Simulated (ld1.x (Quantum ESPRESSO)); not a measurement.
**V: a PAW potential and its near relatives**

Aim: generate and test one potential in full, then change a few of its settings and see what happens to hardness, ghosts and transferability.

Method: ld1.x (Quantum ESPRESSO) 7.5, PBE, scalar-relativistic.

## Step 1: Starting point

The settings as typed:

| Item | Value |
| --- | --- |
| element | vanadium (V, Z = 23) |
| type | PAW |
| frozen core | [Ne] |
| valence charge | 13 |
| reference configuration | 3s2 3p6 3d3 4s2 4p0 |
| partial waves | 3s (bound): rcut 1.45, rcutus 1.55 bohr; 4s (bound): rcut 1.45, rcutus 1.55 bohr; 3p (bound): rcut 1.40, rcutus 1.75 bohr; 4p (bound, empty): rcut 1.40, rcutus 1.75 bohr; 3d (bound): rcut 1.20, rcutus 1.40 bohr; 3d channel at 1.1 Ry: rcut 1.20, rcutus 1.40 bohr |
| local potential | all-electron potential smoothed inside 1.40 bohr (lloc = -1) |
| core correction | Bessel-smoothed model core inside 1.30 bohr |
| augmentation charge | BESSEL, radius 1.25 bohr |

## Step 2: Generation of the first potential

The input, V.in:

```
 &input
   title='V', zed=23., rel=1, dft='PBE', iswitch=3,
   config='[Ar] 3d3 4s2 4p0',
   nld=3, rlderiv=1.90, eminld=-7.0, emaxld=5.0, deld=0.02
 /
 &inputp
   pseudotype=3, lpaw=.true., tm=.true., lloc=-1, rcloc=1.40,
   nlcc=.true., new_core_ps=.true., rcore=1.30,
   which_augfun='BESSEL', rmatch_augfun=1.25,
   file_pseudopw='V.UPF', file_wfcaegen='ae.wfc', file_wfcncgen='nc.wfc', file_beta='beta', file_chi='chi', file_wfcusgen='us.wfc'
 /
6
3S  1  0   2.00   0.00  1.45  1.55  0.0
4S  2  0   2.00   0.00  1.45  1.55  0.0
3P  2  1   6.00   0.00  1.40  1.75  0.0
4P  3  1   0.00   0.00  1.40  1.75  0.0
3D  3  2   3.00   0.00  1.20  1.40  0.0
3D  3  2   0.00   1.10  1.20  1.40  0.0
 &test
   configts(1)='3s2 3p6 3d3 4s2 4p0'
 /
```

Run with:

```bash
$ ld1.x < V.in > V.out
```

What the program wrote to V.out (without the banner and most projector matrices):

```text
     Program LD1 v.7.5
     --------------------------- All-electron run ----------------------------

     V
     scalar relativistic calculation

     atomic number is 23.00
     dft =PBE   lsd =0 sic =0 latt =0  beta=0.20 tr2=1.0E-14
     Exchange-correlation= PBE
                           (   1   4   3   4   0   0   0)
     mesh =1181 r(mesh) = 100.93793 a.u. xmin = -7.00 dx = 0.01250
     1 Ry =  13.60569312 eV, c = 137.03599908

     n l     nl                  e(Ry)          e(Ha)          e(eV)
     1 0     1S 1( 2.00)      -394.2962      -197.1481     -5364.6728
     2 0     2S 1( 2.00)       -44.2933       -22.1466      -602.6404
     2 1     2P 1( 6.00)       -36.9815       -18.4907      -503.1587
     3 0     3S 1( 2.00)        -5.1622        -2.5811       -70.2352
     3 1     3P 1( 6.00)        -3.2370        -1.6185       -44.0412
     3 2     3D 1( 3.00)        -0.3796        -0.1898        -5.1645
     4 0     4S 1( 2.00)        -0.3456        -0.1728        -4.7020
     4 1     4P 1( 0.00)        -0.1061        -0.0531        -1.4439

     final scf error:  5.2E-15 reached in  29 iterations

     Etot =   -1898.012815 Ry,    -949.006408 Ha,  -25823.779905 eV

     Ekin =    1915.596250 Ry,     957.798125 Ha,   26063.014723 eV
     Encl =   -4517.437358 Ry,   -2258.718679 Ha,  -61462.866401 eV
     Eh   =     794.052679 Ry,     397.026339 Ha,   10803.637071 eV
     Exc  =     -90.224385 Ry,     -45.112193 Ha,   -1227.565299 eV

     normalization and overlap integrals

     s(1S/1S) =  1.000000  <r> =   0.0664  <r2> =    0.0059  r(max) =   0.0435
     s(2S/2S) =  1.000000  <r> =   0.3082  <r2> =    0.1123  r(max) =   0.2565
     s(2P/2P) =  1.000000  <r> =   0.2741  <r2> =    0.0926  r(max) =   0.2074
     s(3S/3S) =  1.000000  <r> =   0.9484  <r2> =    1.0380  r(max) =   0.8204
     s(3P/3P) =  1.000000  <r> =   1.0166  <r2> =    1.2187  r(max) =   0.8411
     s(3D/3D) =  1.000000  <r> =   1.4490  <r2> =    2.8547  r(max) =   0.8954
     s(4S/4S) =  1.000000  <r> =   3.3503  <r2> =   12.9900  r(max) =   2.7580
     s(4P/4P) =  1.000000  <r> =   4.7239  <r2> =   26.4989  r(max) =   3.6310

     ------------------------ End of All-electron run ------------------------

     --------------------- Generating PAW atomic setup --------------------

      Generating local potential from pseudized AE potential:
      Matching radius rcloc =   1.4000

      Local pseudo, rcloc= 1.404 Estimated cut-off energy=    12.56 Ry

      Computing core charge for nlcc:

       r > 1.30 : true rho core
      Core charge pseudized with two Bessel functions
      Integrated core pseudo-charge :   0.02
      Wfc-us  3S rcutus= 1.552  Estimated cut-off energy=    22.42 Ry
      Wfc-us  4S rcutus= 1.552  Estimated cut-off energy=    45.67 Ry
      Wfc-us  3P rcutus= 1.759  Estimated cut-off energy=    27.46 Ry
      Wfc-us  4P rcutus= 1.759  Estimated cut-off energy=    51.76 Ry
      Wfc-us  3D rcutus= 1.404  Estimated cut-off energy=    57.76 Ry
      Wfc-us  3D rcutus= 1.404  Estimated cut-off energy=    67.93 Ry

     Required augmentation: BESSEL   radius:    1.250000
     Suggested rho cutoff for augmentation:  63.05 Ry

     Estimated PAW energy = -213.416550 Ryd

     The PAW screened D coefficients
     4.67308     2.47026     0.00000     0.00000     0.00000     0.00000
     2.47026     0.93908     0.00000     0.00000     0.00000     0.00000
     0.00000     0.00000    -1.55739     0.26498     0.00000     0.00000
     0.00000     0.00000     0.26498    -0.03955     0.00000     0.00000
     0.00000     0.00000     0.00000     0.00000    -1.16431    -0.77148
     0.00000     0.00000     0.00000     0.00000    -0.77148    -0.48698

     The PAW descreened D coefficients (US)
     1.84173     0.16604     0.00000     0.00000     0.00000     0.00000
     0.16604    -0.26818     0.00000     0.00000     0.00000     0.00000
     0.00000     0.00000     3.39317    -0.70364     0.00000     0.00000
     0.00000     0.00000    -0.70364    -0.96576     0.00000     0.00000
     0.00000     0.00000     0.00000     0.00000     1.21903     1.11424
     0.00000     0.00000     0.00000     0.00000     1.11424     0.99976

     ------------------- End of pseudopotential generation -------------------

     [... the all-electron block is printed once more ...]


     Computing logarithmic derivative in   1.90747
     Computing logarithmic derivative in   1.90747
     Computing the partial wave expansion
     R is outside the sphere for l=    0 j= 0.00
     R is outside the sphere for l=    0 j= 0.00
     R is outside the sphere for l=    1 j= 0.00
     R is outside the sphere for l=    1 j= 0.00
     R is outside the sphere for l=    2 j= 0.00
     R is outside the sphere for l=    2 j= 0.00

     ---------------------- Testing the pseudopotential ----------------------

     V
     scalar relativistic calculation

     atomic number is 23.00   valence charge is 13.00
     dft = SLA  PW   PBX  PBC   lsd =0 sic =0 latt =0  beta=0.20 tr2=1.0E-14
     mesh =1181 r(mesh) = 100.93793 xmin = -7.00 dx = 0.01250

     n l     nl             e AE (Ry)        e PS (Ry)    De AE-PS (Ry)
     1 0     3S   1( 2.00)       -5.16220       -5.16217       -0.00003
     2 1     3P   1( 6.00)       -3.23697       -3.23694       -0.00003
     3 2     3D   1( 3.00)       -0.37958       -0.37957       -0.00001
     2 0     4S   1( 2.00)       -0.34559       -0.34558       -0.00001
     3 1     4P   1( 0.00)       -0.10613       -0.10612       -0.00000

     eps = 1.6E-15  iter =  8

     Etot =   -1898.012815 Ry,    -949.006408 Ha,  -25823.779905 eV
     Etotps =  -213.416538 Ry,    -106.708269 Ha,   -2903.679929 eV

     Ekin =     166.294352 Ry,      83.147176 Ha,    2262.549921 eV
     Encl =    -405.943356 Ry,    -202.971678 Ha,   -5523.140729 eV
     Ehrt =     116.456878 Ry,      58.228439 Ha,    1584.476550 eV
     Ecxc =     -90.224413 Ry,     -45.112206 Ha,   -1227.565670 eV
     (Ecc =      -0.007752 Ry,      -0.003876 Ha,      -0.105471 eV)

     ---------------------- End of pseudopotential test ----------------------
```

It took 2.3 s on 1 thread, shared host. (Generation and the later configuration tests together.)

Partial waves on a coarse radial grid (AE all-electron, PS pseudo):

```
r (bohr)   3d AE   3d PS
   0.088  0.0291  0.0022
   0.175  0.1339  0.0169
   0.262  0.2778  0.0536
   0.350  0.4249  0.1180
   0.438  0.5529  0.2089
   0.525  0.6532  0.3181
   0.612  0.7272  0.4357
   0.700  0.7768  0.5504
   0.788  0.8043  0.6487
   0.875  0.8142  0.7209
   0.962  0.8108  0.7644
   1.050  0.7974  0.7805
   1.138  0.7771  0.7738
   1.225  0.7523  0.7528
   1.312  0.7245  0.7248
   1.400  0.6947  0.6947
   1.487  0.6644  0.6644
   1.575  0.6337  0.6337
   1.662  0.6036  0.6036
   1.750  0.5740  0.5740
   1.838  0.5453  0.5453
   1.925  0.5179  0.5179
   2.012  0.4918  0.4918
   2.100  0.4665  0.4665
   2.188  0.4425  0.4425
   2.275  0.4200  0.4200
```

## Step 3: Testing the new file in other configurations

The input, V.test.in:

```
 &input
   title='V', zed=23., rel=1, dft='PBE', iswitch=2,
   config='[Ar] 3d3 4s2 4p0'
 /
 &test
   file_pseudo='V.UPF', nconf=8,
   configts(1)='3s2 3p6 3d3 4s2 4p0',
   configts(2)='3s2 3p6 3d3 4s1 4p0',
   configts(3)='3s2 3p6 3d3 4s0 4p0',
   configts(4)='3s2 3p6 3d2 4s0 4p0',
   configts(5)='3s2 3p6 3d3.5 4s1.5 4p0',
   configts(6)='3s2 3p5 3d3 4s2 4p0',
   configts(7)='3s2 3p6 3d2 4s2 4p1',
   configts(8)='3s2 3p6 3d3 4s1.5 4p0'
 /
```

Run with:

```bash
$ ld1.x < V.test.in > V.test.out
```

V.test.out, the pseudopotential blocks, each with the warnings that came before it:

```text
     ---------------------- Testing the pseudopotential ----------------------

     V
     scalar relativistic calculation

     atomic number is 23.00   valence charge is 13.00
     dft =SLA  PW   PBX  PBC   lsd =0 sic =0 latt =0  beta=0.20 tr2=1.0E-14
     mesh =1181 r(mesh) = 100.93793 xmin = -7.00 dx = 0.01250

     n l     nl             e AE (Ry)        e PS (Ry)    De AE-PS (Ry)
     1 0     3S   1( 2.00)       -5.16220       -5.16217       -0.00003
     2 1     3P   1( 6.00)       -3.23697       -3.23694       -0.00003
     3 2     3D   1( 3.00)       -0.37958       -0.37957       -0.00001
     2 0     4S   1( 2.00)       -0.34559       -0.34558       -0.00001
     3 1     4P   1( 0.00)       -0.10613       -0.10612       -0.00000

     eps = 1.6E-15  iter =  8

     Etot =   -1898.012815 Ry,    -949.006408 Ha,  -25823.779905 eV
     Etotps =  -213.416538 Ry,    -106.708269 Ha,   -2903.679929 eV

     Ekin =     166.294352 Ry,      83.147176 Ha,    2262.549921 eV
     Encl =    -405.943356 Ry,    -202.971678 Ha,   -5523.140729 eV
     Ehrt =     116.456878 Ry,      58.228439 Ha,    1584.476550 eV
     Ecxc =     -90.224413 Ry,     -45.112206 Ha,   -1227.565670 eV
     (Ecc =      -0.007752 Ry,      -0.003876 Ha,      -0.105471 eV)

     ---------------------- End of pseudopotential test ----------------------

     ---------------------- Testing the pseudopotential ----------------------

     V
     scalar relativistic calculation

     atomic number is 23.00   valence charge is 13.00
     dft =SLA  PW   PBX  PBC   lsd =0 sic =0 latt =0  beta=0.20 tr2=1.0E-14
     mesh =1181 r(mesh) = 100.93793 xmin = -7.00 dx = 0.01250

     n l     nl             e AE (Ry)        e PS (Ry)    De AE-PS (Ry)
     1 0     3S   1( 2.00)       -5.72074       -5.71751       -0.00323
     2 1     3P   1( 6.00)       -3.79624       -3.79287       -0.00338
     3 2     3D   1( 3.00)       -0.92848       -0.92511       -0.00336
     2 0     4S   1( 1.00)       -0.80115       -0.80197        0.00081
     3 1     4P   1( 0.00)       -0.50232       -0.50861        0.00628  !

     eps = 3.4E-15  iter = 23

     Etot =   -1897.444328 Ry,    -948.722164 Ha,  -25816.045246 eV
     Etotps =  -212.847669 Ry,    -106.423834 Ha,   -2895.940063 eV
     dEtot_ae =       0.568487 Ry
     dEtot_ps =       0.568870 Ry,   Delta E=      -0.000383 Ry

     Ekin =     166.665802 Ry,      83.332901 Ha,    2267.603759 eV
     Encl =    -399.180128 Ry,    -199.590064 Ha,   -5431.122319 eV
     Ehrt =     109.592588 Ry,      54.796294 Ha,    1491.083118 eV
     Ecxc =     -89.925931 Ry,     -44.962966 Ha,   -1223.504622 eV
     (Ecc =      -0.007752 Ry,      -0.003876 Ha,      -0.105471 eV)

     ---------------------- End of pseudopotential test ----------------------

     ---------------------- Testing the pseudopotential ----------------------

     V
     scalar relativistic calculation

     atomic number is 23.00   valence charge is 13.00
     dft =SLA  PW   PBX  PBC   lsd =0 sic =0 latt =0  beta=0.20 tr2=1.0E-14
     mesh =1181 r(mesh) = 100.93793 xmin = -7.00 dx = 0.01250

     n l     nl             e AE (Ry)        e PS (Ry)    De AE-PS (Ry)
     1 0     3S   1( 2.00)       -6.37798       -6.37034       -0.00765  !
     2 1     3P   1( 6.00)       -4.45281       -4.44433       -0.00848  !
     3 2     3D   1( 3.00)       -1.56677       -1.55817       -0.00861  !
     2 0     4S   1( 0.00)       -1.30829       -1.31091        0.00262
     3 1     4P   1( 0.00)       -0.95286       -1.00632        0.05346  !

     eps = 9.3E-15  iter = 12

     Etot =   -1896.393595 Ry,    -948.196797 Ha,  -25801.749288 eV
     Etotps =  -211.795285 Ry,    -105.897643 Ha,   -2881.621655 eV
     dEtot_ae =       1.619221 Ry
     dEtot_ps =       1.621253 Ry,   Delta E=      -0.002033 Ry

     Ekin =     166.974299 Ry,      83.487150 Ha,    2271.801074 eV
     Encl =    -391.275592 Ry,    -195.637796 Ha,   -5323.575632 eV
     Ehrt =     102.131883 Ry,      51.065942 Ha,    1389.575059 eV
     Ecxc =     -89.625875 Ry,     -44.812938 Ha,   -1219.422155 eV
     (Ecc =      -0.007752 Ry,      -0.003876 Ha,      -0.105471 eV)

     ---------------------- End of pseudopotential test ----------------------

     Warning: n=3, l=1 expected 1 nodes, found 2
     ---------------------- Testing the pseudopotential ----------------------

     V
     scalar relativistic calculation

     atomic number is 23.00   valence charge is 13.00
     dft =SLA  PW   PBX  PBC   lsd =0 sic =0 latt =0  beta=0.20 tr2=1.0E-14
     mesh =1181 r(mesh) = 100.93793 xmin = -7.00 dx = 0.01250

     n l     nl             e AE (Ry)        e PS (Ry)    De AE-PS (Ry)
     1 0     3S   1( 2.00)       -7.62866       -7.65186        0.02319  !
     2 1     3P   1( 6.00)       -5.68090       -5.70362        0.02272  !
     3 2     3D   1( 2.00)       -2.71620       -2.74312        0.02692  !
     2 0     4S   1( 0.00)       -2.04038       -2.03569       -0.00468
     3 1     4P   1( 0.00)       -1.60409       -2.07026        0.46616  !

     eps = 4.5E-15  iter = 28

     Etot =   -1894.269646 Ry,    -947.134823 Ha,  -25772.851498 eV
     Etotps =  -209.666141 Ry,    -104.833070 Ha,   -2852.653172 eV
     dEtot_ae =       3.743169 Ry
     dEtot_ps =       3.750397 Ry,   Delta E=      -0.007229 Ry

     Ekin =     157.967924 Ry,      78.983962 Ha,    2149.263096 eV
     Encl =    -368.079485 Ry,    -184.039742 Ha,   -5007.976514 eV
     Ehrt =      88.750976 Ry,      44.375488 Ha,    1207.518546 eV
     Ecxc =     -88.305556 Ry,     -44.152778 Ha,   -1201.458299 eV
     (Ecc =      -0.007752 Ry,      -0.003876 Ha,      -0.105471 eV)

     ---------------------- End of pseudopotential test ----------------------

     ---------------------- Testing the pseudopotential ----------------------

     V
     scalar relativistic calculation

     atomic number is 23.00   valence charge is 13.00
     dft =SLA  PW   PBX  PBC   lsd =0 sic =0 latt =0  beta=0.20 tr2=1.0E-14
     mesh =1181 r(mesh) = 100.93793 xmin = -7.00 dx = 0.01250

     n l     nl             e AE (Ry)        e PS (Ry)    De AE-PS (Ry)
     1 0     3S   1( 2.00)       -5.01131       -5.00687       -0.00444
     2 1     3P   1( 6.00)       -3.09236       -3.08728       -0.00509  !
     3 2     3D   1( 3.50)       -0.26499       -0.26031       -0.00468
     2 0     4S   1( 1.50)       -0.31168       -0.31354        0.00186
     3 1     4P   1( 0.00)       -0.08962       -0.09062        0.00100

     eps = 9.5E-15  iter = 29

     Etot =   -1898.008797 Ry,    -949.004398 Ha,  -25823.725234 eV
     Etotps =  -213.410580 Ry,    -106.705290 Ha,   -2903.598863 eV
     dEtot_ae =       0.004018 Ry
     dEtot_ps =       0.005958 Ry,   Delta E=      -0.001940 Ry

     Ekin =     168.400997 Ry,      84.200498 Ha,    2291.212281 eV
     Encl =    -409.507814 Ry,    -204.753907 Ha,   -5571.637646 eV
     Ehrt =     118.162136 Ry,      59.081068 Ha,    1607.677761 eV
     Ecxc =     -90.465899 Ry,     -45.232950 Ha,   -1230.851260 eV
     (Ecc =      -0.007752 Ry,      -0.003876 Ha,      -0.105471 eV)

     ---------------------- End of pseudopotential test ----------------------

     ---------------------- Testing the pseudopotential ----------------------

     V
     scalar relativistic calculation

     atomic number is 23.00   valence charge is 13.00
     dft =SLA  PW   PBX  PBC   lsd =0 sic =0 latt =0  beta=0.20 tr2=1.0E-14
     mesh =1181 r(mesh) = 100.93793 xmin = -7.00 dx = 0.01250

     n l     nl             e AE (Ry)        e PS (Ry)    De AE-PS (Ry)
     1 0     3S   1( 2.00)       -6.24089       -6.26468        0.02379  !
     2 1     3P   1( 5.00)       -4.29524       -4.31761        0.02237  !
     3 2     3D   1( 3.00)       -1.34786       -1.37311        0.02525  !
     2 0     4S   1( 2.00)       -0.93090       -0.92840       -0.00249
     3 1     4P   1( 0.00)       -0.59090       -0.75732        0.16642  !

     eps = 5.7E-15  iter = 25

     Etot =   -1894.268293 Ry,    -947.134146 Ha,  -25772.833087 eV
     Etotps =  -209.660768 Ry,    -104.830384 Ha,   -2852.580070 eV
     dEtot_ae =       3.744522 Ry
     dEtot_ps =       3.755770 Ry,   Delta E=      -0.011248 Ry

     Ekin =     156.897038 Ry,      78.448519 Ha,    2134.692957 eV
     Encl =    -381.541267 Ry,    -190.770634 Ha,   -5191.133393 eV
     Ehrt =     103.850312 Ry,      51.925156 Ha,    1412.955482 eV
     Ecxc =     -88.866852 Ry,     -44.433426 Ha,   -1209.095116 eV
     (Ecc =      -0.007752 Ry,      -0.003876 Ha,      -0.105471 eV)

     ---------------------- End of pseudopotential test ----------------------

     ---------------------- Testing the pseudopotential ----------------------

     V
     scalar relativistic calculation

     atomic number is 23.00   valence charge is 13.00
     dft =SLA  PW   PBX  PBC   lsd =0 sic =0 latt =0  beta=0.20 tr2=1.0E-14
     mesh =1181 r(mesh) = 100.93793 xmin = -7.00 dx = 0.01250

     n l     nl             e AE (Ry)        e PS (Ry)    De AE-PS (Ry)
     1 0     3S   1( 2.00)       -5.64939       -5.54813       -0.10126  !
     2 1     3P   1( 6.00)       -3.70681       -3.61240       -0.09441  !
     3 2     3D   1( 2.00)       -0.78057       -0.71615       -0.06442  !
     2 0     4S   1( 2.00)       -0.48216       -0.44809       -0.03407  !
     3 1     4P   1( 1.00)       -0.19073       -0.19719        0.00646  !

     eps = 3.8E-15  iter = 26

     Etot =   -1897.588153 Ry,    -948.794076 Ha,  -25818.002079 eV
     Etotps =  -213.010217 Ry,    -106.505108 Ha,   -2898.151642 eV
     dEtot_ae =       0.424662 Ry
     dEtot_ps =       0.406322 Ry,   Delta E=       0.018341 Ry

     Ekin =     159.180762 Ry,      79.590381 Ha,    2165.764593 eV
     Encl =    -394.820268 Ry,    -197.410134 Ha,   -5371.803409 eV
     Ehrt =     112.216981 Ry,      56.108491 Ha,    1526.789811 eV
     Ecxc =     -89.587692 Ry,     -44.793846 Ha,   -1218.902638 eV
     (Ecc =      -0.007752 Ry,      -0.003876 Ha,      -0.105471 eV)

     ---------------------- End of pseudopotential test ----------------------

     ---------------------- Testing the pseudopotential ----------------------

     V
     scalar relativistic calculation

     atomic number is 23.00   valence charge is 13.00
     dft =SLA  PW   PBX  PBC   lsd =0 sic =0 latt =0  beta=0.20 tr2=1.0E-14
     mesh =1181 r(mesh) = 100.93793 xmin = -7.00 dx = 0.01250

     n l     nl             e AE (Ry)        e PS (Ry)    De AE-PS (Ry)
     1 0     3S   1( 2.00)       -5.42805       -5.42660       -0.00145
     2 1     3P   1( 6.00)       -3.50329       -3.50180       -0.00149
     3 2     3D   1( 3.00)       -0.64172       -0.64025       -0.00147
     2 0     4S   1( 1.50)       -0.56614       -0.56644        0.00030
     3 1     4P   1( 0.00)       -0.29548       -0.29647        0.00099

     eps = 3.3E-15  iter = 19

     Etot =   -1897.785591 Ry,    -948.892795 Ha,  -25820.688362 eV
     Etotps =  -213.189229 Ry,    -106.594615 Ha,   -2900.587232 eV
     dEtot_ae =       0.227224 Ry
     dEtot_ps =       0.227309 Ry,   Delta E=      -0.000085 Ry

     Ekin =     166.488830 Ry,      83.244415 Ha,    2265.195935 eV
     Encl =    -402.721471 Ry,    -201.360735 Ha,   -5479.304745 eV
     Ehrt =     113.121225 Ry,      56.560612 Ha,    1539.092671 eV
     Ecxc =     -90.077814 Ry,     -45.038907 Ha,   -1225.571093 eV
     (Ecc =      -0.007752 Ry,      -0.003876 Ha,      -0.105471 eV)

     ---------------------- End of pseudopotential test ----------------------
```

Excitation and ionisation energies from 3s2 3p6 3d3 4s2 4p0, with the error of the potential. A star marks tests that logged a warning.

```tsv
valence configuration	charge	ΔE all-electron (eV)	error AE − PS (meV)
3s2 3p6 3d3 4s1 4p0	+1	7.735	-5.2
3s2 3p6 3d3 4s0 4p0	+2	22.031	-28
3s2 3p6 3d2 4s0 4p0 *	+3	50.928	-98
3s2 3p6 3d3.5 4s1.5 4p0	0	0.055	-26
3s2 3p5 3d3 4s2 4p0	+1	50.947	-153
3s2 3p6 3d2 4s2 4p1	0	5.778	+250
3s2 3p6 3d3 4s1.5 4p0	+0.5	3.092	-1.2
```

[end of part 1 of 2]
